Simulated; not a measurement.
# HfO2: the cost of one run

Computed with an electronic-structure code (DFT PBE+D3(BJ), scalar-relativistic, plane waves, PAW, unless a step's input says otherwise).

6 further runs of the same task are left out: 6 set aside as unsound or not needed. Runs told in other sessions of the task aren't counted.

**1. Starting point**

The structure is monoclinic, space group Cm (No. 8). The conventional cell has a = 5.385 Å, b = 3.109 Å, c = 22.164 Å, α = 90.00°, β = 90.00°, γ = 90.00°. Around Hf (site symmetry m) lie 6 O at 2.14 Å. Around O (site symmetry m) lie 3 Hf at 2.14 Å.

Structure file:

```cif
data_structure
_symmetry_space_group_name_H-M 'Cm'
_symmetry_Int_Tables_number 8
_cell_length_a 5.3851
_cell_length_b 3.1091
_cell_length_c 22.1637
_cell_angle_alpha 90.000
_cell_angle_beta 90.000
_cell_angle_gamma 90.000
_cell_volume 371.09
loop_
_atom_site_label
_atom_site_type_symbol
_atom_site_symmetry_multiplicity
_atom_site_Wyckoff_symbol
_atom_site_fract_x
_atom_site_fract_y
_atom_site_fract_z
_atom_site_occupancy
Hf1 Hf 2 a 0.00000 0.00000 0.25564 1
O1 O 2 a 0.83333 0.50000 0.30824 1
O2 O 2 a 0.83333 0.50000 0.20303 1
Hf2 Hf 2 a 0.94444 0.50000 0.46011 1
O3 O 2 a 0.27778 0.50000 0.51272 1
O4 O 2 a 0.27778 0.50000 0.40751 1
```

This is the geometry of the first run shown, built on a cell relaxed beforehand with the same method.

**2. What is varied**

Atoms count from 1 in the order of the input.

The upper layer of a bilayer is slid along a line and lifted, both layers rigid.

- slide of the upper layer along the long diagonal of the hexagonal surface cell, from O6 above O2: 9 values from 0.00 to 4.79 Å, periodic
- distance between the facing planes of atoms: 6 values from 2.20 to 4.00 Å

Nothing else is relaxed. Energies count from the two layers apart. Points are written as (first, second).

**3. Grid point (2.39 Å, 2.20 Å)**

A dipole layer in the vacuum cancels the field that periodic copies would set up if the slab's two faces differ.

File input.yaml:

```yaml
crystal:
  lattice:
    - [3.1091090363, 0.0, 0.0]
    - [-1.5545545182, 2.6925674086, 0.0]
    - [0.0, 0.0, 22.163667776]
  atoms:
    - { symbol: Hf, position: [0.0, 0.0, 0.2556398608] }
    - { symbol: O, position: [0.3333333333, 0.6666666667, 0.3082447344] }
    - { symbol: O, position: [0.3333333333, 0.6666666667, 0.2030349871] }
    - { symbol: Hf, position: [0.4444444444, -0.4444444444, 0.4601111574] }
    - { symbol: O, position: [0.7777777778, 0.2222222222, 0.5127160311] }
    - { symbol: O, position: [0.7777777778, 0.2222222222, 0.4075062837] }
basis:
  ecutwfc: 420
kpoints:
  mp_grid: { grid: [9, 9, 1] }
hamiltonian:
  xc: pbe
  pseudopotentials: { kind: paw, paw: { folder: soft_1 } }
  dispersion: d3bj
scf:
  occupations: { method: gaussian, width: 0.05 }
output:
  forces: true
  eigenvalues: true
efield:
  axis: 3
  dipole_correction: true
  ramp_width: 0.04
```

Started as:

```console
$ dft run input.yaml --threads 1 --pin off --max-ram 3072MiB --backend cpu --events-out ev --progress --plain --runs-dir out
```

What time and memory should one allow on 1 thread of Arm Neoverse V1, shared host?

About 30 s, with a peak of 0.45 GiB.
